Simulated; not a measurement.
# AlCo: a surface, (110), 1 layers

Aim: cut a slab of AlCo (110), 1 layers from the relaxed bulk, relax it, and get surface energy and work function. Methods of the runs shown: PAW, LAPW, norm-conserving and crystal datasets. Its runs: bulk cell relaxed (PAW); bulk in the slab's orientation (LAPW and PAW); the reference run (LAPW, PAW, norm-conserving and crystal datasets).

Program: an electronic-structure code. Level of theory: DFT PBE, with the methods named in each step. These are calculated values, not measurements.

## Step 1: The system as given

The structure is cubic, space group Pm-3m (No. 221). Conventional cell: a = 2.787 Å, b = 2.787 Å, c = 2.787 Å, α = 90.00°, β = 90.00°, γ = 90.00°. Co (site symmetry m-3m) is surrounded by 8 Al at 2.41 Å. Al (site symmetry m-3m) has 8 Co at 2.41 Å as nearest neighbours.

As a file:

```cif
data_structure
_symmetry_space_group_name_H-M 'Pm-3m'
_symmetry_Int_Tables_number 221
_cell_length_a 2.7872
_cell_length_b 2.7872
_cell_length_c 2.7872
_cell_angle_alpha 90.000
_cell_angle_beta 90.000
_cell_angle_gamma 90.000
_cell_volume 21.65
loop_
_atom_site_label
_atom_site_type_symbol
_atom_site_symmetry_multiplicity
_atom_site_Wyckoff_symbol
_atom_site_fract_x
_atom_site_fract_y
_atom_site_fract_z
_atom_site_occupancy
Co1 Co 1 a 0.00000 0.00000 0.00000 1
Al1 Al 1 b 0.50000 0.50000 0.50000 1
```

The file gives the conventional cell by its symmetry; the runs use the cell typed in the input.

Atoms are numbered in the order of the input: Co1, Al2.

## Step 2: Bulk cell relaxed, PAW

File input.yaml:

```yaml
crystal:
  lattice:
    - [2.7872129973, 0.0, 0.0]
    - [0.0, 2.7872129973, 0.0]
    - [0.0, 0.0, 2.7872129973]
  atoms:
    - { symbol: Co, position: [0.0, 0.0, 0.0] }
    - { symbol: Al, position: [0.5, 0.5, 0.5] }
kpoints:
  mp_grid: { grid: [16, 16, 16] }
scf:
  occupations: { method: fermi_dirac, width: 0.1 }
hamiltonian:
  xc: pbe
  pseudopotentials: { kind: paw }
output:
  forces: true
  stress: true
relax:
  f_tol: 0.005
  max_steps: 40
  cell: {}
```

Started as:

```
$ dft run input.yaml --threads 2 --pin off --max-ram 6144MiB --backend cpu --events-out ev --progress --plain --runs-dir out
```

What it wrote, shortened:

```text
[...]
Pseudopotentials: kind: paw
Pseudopotential: Co, paw, valence charge 17, recommended cutoff 420 eV (normal)
Pseudopotential: Al, paw, valence charge 3, recommended cutoff 420 eV (normal)
Functional definition: PBE
[...]
Crystal: 2 atoms, lattice volume = 21.653 Å³
Basis set: ecut = 420 eV, 437 PW (Γ), exchange–correlation on 40×40×40 points (8 copies of the dense FFT grid, shifted against one another)
Bands: 14, of which v1, the nominal top of the filled ones, is band 10 counted from 1 (9 counted from 0)
Symmetry: 48 space group operations
Space group: Pm-3m (ITA 221), of the structure as read, at distance tolerance 2.8e-5 Å
k-points: 165 of 4096
[...]
SCF iter   1: F=—  HF=-5664.788689 eV  |F-HF|=—  |Δ(HF+E_count)|=         —  Δρ=1.27e-2  dr2=2.43e-2  ethr=1.77e-3  ⟨swp⟩=4.3  Hψ=10660  notcnv=0
[...]
relax step   1: F+E_penalty+E_count = -5664.78602429 eV  Δ(F+E_penalty+E_count) = +0.000e0 eV  max|allowed force component| = 5.177e-31 eV/Å  Δτ_max = 0.0000 Å  P = +14.457 GPa  Ω = 21.653 Å³  (6 SCF iters, dr2 threshold 1.00e-7 eV, accepted)
[...]
relax step   3: F+E_penalty+E_count = -5664.85057507 eV  Δ(F+E_penalty+E_count) = -1.414e-2 eV  max|allowed force component| = 7.889e-31 eV/Å  Δτ_max = 0.0000 Å  P = +0.585 GPa  Ω = 23.123 Å³  energy of the carried Pulay correction = -1.073e-3 eV  (6 SCF iters, dr2 threshold 2.00e-7 eV, accepted)
[...]
relax step   4: F+E_penalty+E_count = -5664.85065732 eV  Δ(F+E_penalty+E_count) = -8.225e-5 eV  max|allowed force component| = 1.438e-31 eV/Å  Δτ_max = 0.0000 Å  P = +0.000 GPa  Ω = 23.196 Å³  energy of the carried Pulay correction = -1.125e-3 eV  (6 SCF iters, dr2 threshold 2.00e-7 eV, accepted)
```

## Step 3: The log goes on: bulk cell relaxed

The log, continued, shortened:

```text
[...]
SCF iter   1: F=—  HF=-5664.851932 eV  |F-HF|=—  |Δ(HF+E_count)|=         —  Δρ=1.17e-3  dr2=1.14e-5  ethr=3.68e-8  ⟨swp⟩=3.0  Hψ=17266  notcnv=0
[...]
relax step   5: F+E_penalty+E_count = -5664.85244669 eV  Δ(F+E_penalty+E_count) = -1.789e-3 eV  max|allowed force component| = 2.465e-32 eV/Å  Δτ_max = 0.0000 Å  P = +0.170 GPa  Ω = 23.196 Å³  stress off target by 1.70e-1 GPa  SCF on the basis re-selected at this cell (its energy is not [...]
relax step   6: F+E_penalty+E_count = -5664.85244320 eV  Δ(F+E_penalty+E_count) = +3.492e-6 eV  max|allowed force component| = 1.479e-31 eV/Å  Δτ_max = 0.0000 Å  P = +0.005 GPa  Ω = 23.218 Å³  energy of the carried Pulay correction = -1.515e-5 eV  (6 SCF iters, dr2 threshold 7.20e-8 eV, accepted)
[...]
Entropy (-TS):   -0.029476 eV (-14.738 meV/atom)
Fermi energy:    14.394730 eV
[...]
--- Forces (eV/Å), atoms counted from 1 ---
  atom   1  Co     0.00000000     0.00000000    -0.00000000
  atom   2  Al    -0.00000000     0.00000000    -0.00000000
[...]
--- Stress (GPa, compression-positive) ---
        0.004955      -0.000000      -0.000000
       -0.000000       0.004955      -0.000000
       -0.000000      -0.000000       0.004955
  P = ⅓ Tr σ = 0.0050 GPa (0.050 kbar)
--- Relaxed structure (5 steps of the walk, 5 accepted, 2 SCFs on fresh bases) ---
  F+E_penalty+E_count = -5664.85245204 eV   max|allowed force component| = 1.150e-31 eV/Å   (the final SCF, on the basis selected at the relaxed cell)
  cell:  # Å, volume = 23.2179 Å³
    - [2.8528193275196534, 1.0753108856162065e-33, -1.6049416203226962e-35]
    - [3.0493890786131233e-34, 2.8528193275196534, 0.0]
    - [-1.6049416203226962e-35, 0.0, 2.8528193275196534]
  atoms:
    - { symbol: Co, position: [3.5988943567536313e-37, 3.5988943567411524e-37, -7.197788713480669e-37] }
    - { symbol: Al, position: [0.5, 0.5, 0.5] }
```

It took 11 s on 2 threads of Arm Neoverse V1, shared host; peak memory 0.34 GiB.

The steps of the relaxation:

| step | energy from step 1 (eV/cell) | largest force component (eV/Å) | pressure (GPa) | volume (Å³) |
| --- | --- | --- | --- | --- |
| 1 | 0.0000 | 0.0000 | 14.46 | 21.65 |
| 2 | -0.0504 | 0.0000 | 6.45 | 22.44 |
| 3 | -0.0646 | 0.0000 | 0.59 | 23.12 |
| 4 | -0.0646 | 0.0000 | 0.00 | 23.20 |
| 5 | -0.0664 | 0.0000 | 0.17 | 23.20 |
| 6 | -0.0664 | 0.0000 | 0.00 | 23.22 |
| 7 | -0.0664 | 0.0000 | 0.00 | 23.22 |

Step 1 is the start. Steps 5, 7 repeat the geometry before on a plane-wave basis chosen anew for that cell, so the energy can jump there without any move; the table keeps such jumps.

| input's cell | before | after | change |
| --- | --- | --- | --- |
| a (Å) | 2.787 | 2.853 | +2.4 % |
| b (Å) | 2.787 | 2.853 | +2.4 % |
| c (Å) | 2.787 | 2.853 | +2.4 % |
| volume (Å³/atom) | 10.83 | 11.61 | +7.2 % |

## Step 4: Bulk in the slab's orientation, LAPW

File input.yaml:

```yaml
crystal:
  lattice:
    - [0.0, 0.0, 2.8528193275]
    - [2.8528193275, -2.8528193275, 0.0]
    - [2.8528193275, 2.8528193275, 0.0]
  atoms:
    - { symbol: Co, position: [0.0, 0.0, 0.0] }
    - { symbol: Co, position: [0.0, 0.5, 0.5] }
    - { symbol: Al, position: [0.5, 0.5, 0.0] }
    - { symbol: Al, position: [0.5, 0.0, 0.5] }
kpoints:
  mp_grid: { grid: [13, 9, 9] }
scf:
  occupations: { method: fermi_dirac, width: 0.1 }
hamiltonian:
  xc: pbe
  pseudopotentials: { kind: all_electron, lapw: { basis_error: 0.001 } }
output:
  forces: true
  stress: true
  eigenvalues: true
```

Started as:

```
$ dft run input.yaml --threads 2 --pin off --max-ram 6144MiB --backend cpu --events-out ev --progress --plain --runs-dir out
```

What it wrote, shortened:

```text
LAPW: plane waves up to 8.276 Å⁻¹, error target 1.0e-3 eV per atom; small_component_spin mean_spin; Al in spheres of 1.135 Å, 11 of its electrons in bands, Dirac shells []; Co in spheres of 1.336 Å, 17 of its electrons in bands, Dirac shells []
[...]
Pseudopotentials: kind: all_electron
Pseudopotential: Co, LAPW, valence charge 17, Koelling and Harmon's equation, gaussian nucleus
Pseudopotential: Al, LAPW, valence charge 11, Koelling and Harmon's equation, gaussian nucleus
[... 1 set-up line as earlier in the session ...]
[...]
Crystal: 4 atoms, lattice volume = 46.436 Å³
Basis set: ecut = 260.93318526305967 eV, 479 PW (Γ), exchange–correlation at level 2
Bands: 34, of which v1, the nominal top of the filled ones, is band 28 counted from 1 (27 counted from 0)
Symmetry: 32 space group operations
Space group: Pm-3m (ITA 221), of the structure as read, at distance tolerance 3.6e-5 Å
k-points: 105 of 1053
[...]
the basis was enlarged: its passes take 403.2 KiB over the memory plan, 2 of 2 planned eigensolver slots
[...]
SCF iter  10: F=-89052.603000 eV  HF=-89052.603000 eV  |F-HF|=4.77e-8  |Δ(HF+E_count)|=   5.75e-8  Δρ=4.16e-6  dr2=6.07e-9  ethr=2.01e-10  ⟨swp⟩=2.0  Hψ=10095  notcnv=0
[...]
SCF converged after 10 iterations
Free energy (F): -89052.603000 eV
[...]
E sigma→0 (E₀):  -89052.574133 eV
Entropy (-TS):   -0.057733 eV (-14.433 meV/atom)
Fermi energy:    15.904339 eV
[...]
--- Forces (eV/Å), atoms counted from 1 ---
  atom   1  Co    -0.00000000     0.00000000    -0.00000000
  atom   2  Co     0.00000000    -0.00000000    -0.00000000
  atom   3  Al     0.00000000     0.00000000    -0.00000000
  atom   4  Al     0.00000000     0.00000000     0.00000000
[...]
--- Stress (GPa, compression-positive) ---
       -0.067792      -0.000000       0.000000
       -0.000000      -0.067792       0.000000
        0.000000       0.000000      -0.008960
  P = ⅓ Tr σ = -0.0482 GPa (-0.482 kbar)
--- Band table (eV; the first three rows and the last of 105) ---
[...]
```

Run time: 35 s. Hardware: 2 threads of Arm Neoverse V1, shared host; peak memory 0.65 GiB.

Read from it: pressure -0.05 GPa; no gap.

## Step 5: Bulk in the slab's orientation, PAW

input.yaml, as its differences from that of step 4:

```diff
@@ -16,3 +16,3 @@
   xc: pbe
-  pseudopotentials: { kind: all_electron, lapw: { basis_error: 0.001 } }
+  pseudopotentials: { kind: paw }
 output:
```

Started as:

```
$ dft run input.yaml --threads 2 --pin off --max-ram 6144MiB --backend cpu --events-out ev --progress --plain --runs-dir out
```

What it wrote, shortened:

```text
[...]
[... 4 set-up lines as earlier in the session ...]
[...]
Crystal: 4 atoms, lattice volume = 46.436 Å³
Basis set: ecut = 420 eV, 929 PW (Γ), exchange–correlation on 40×54×54 points (8 copies of the dense FFT grid, shifted against one another)
Bands: 24, of which v1, the nominal top of the filled ones, is band 20 counted from 1 (19 counted from 0)
[... 2 set-up lines as earlier in the session ...]
k-points: 105 of 1053
[...]
SCF iter   1: F=—  HF=-11329.708240 eV  |F-HF|=—  |Δ(HF+E_count)|=         —  Δρ=8.92e-3  dr2=2.57e-2  ethr=1.77e-3  ⟨swp⟩=5.5  Hψ=10835  notcnv=0
[...]
SCF iter   6: F=-11329.705632 eV  HF=-11329.705632 eV  |F-HF|=4.62e-8  |Δ(HF+E_count)|=   2.91e-7  Δρ=1.19e-5  dr2=6.00e-8  ethr=2.50e-10  ⟨swp⟩=3.3  Hψ=9984  notcnv=0
[...]
SCF converged after 6 iterations
Free energy (F): -11329.705632 eV
[...]
E sigma→0 (E₀):  -11329.676837 eV
Entropy (-TS):   -0.057589 eV (-14.397 meV/atom)
Fermi energy:    14.390777 eV
[...]
--- Forces (eV/Å), atoms counted from 1 ---
  atom   1  Co     0.00000000    -0.00000000     0.00000000
  atom   2  Co     0.00000000     0.00000000     0.00000000
  atom   3  Al    -0.00000000     0.00000000     0.00000000
  atom   4  Al    -0.00000000     0.00000000     0.00000000
[...]
--- Stress (GPa, compression-positive) ---
       -0.026112       0.000000      -0.000000
       -0.000000      -0.026112       0.000000
        0.000000      -0.000000       0.033621
  P = ⅓ Tr σ = -0.0062 GPa (-0.062 kbar)
--- Band table (eV; the first three rows and the last of 105) ---
[... band rows left out ...]
[...]
```

Wall time 4.1 s (2 threads of Arm Neoverse V1, shared host); peak memory 0.37 GiB.

Read from it: pressure -0.01 GPa; no gap.

## Step 6: The slab

The slab cell holds 2 atoms: a = 2.853 Å, b = 4.034 Å, c = 16.000 Å, α = 90.00°, β = 90.00°, γ = 90.00°.

[end of part 1 of 2]
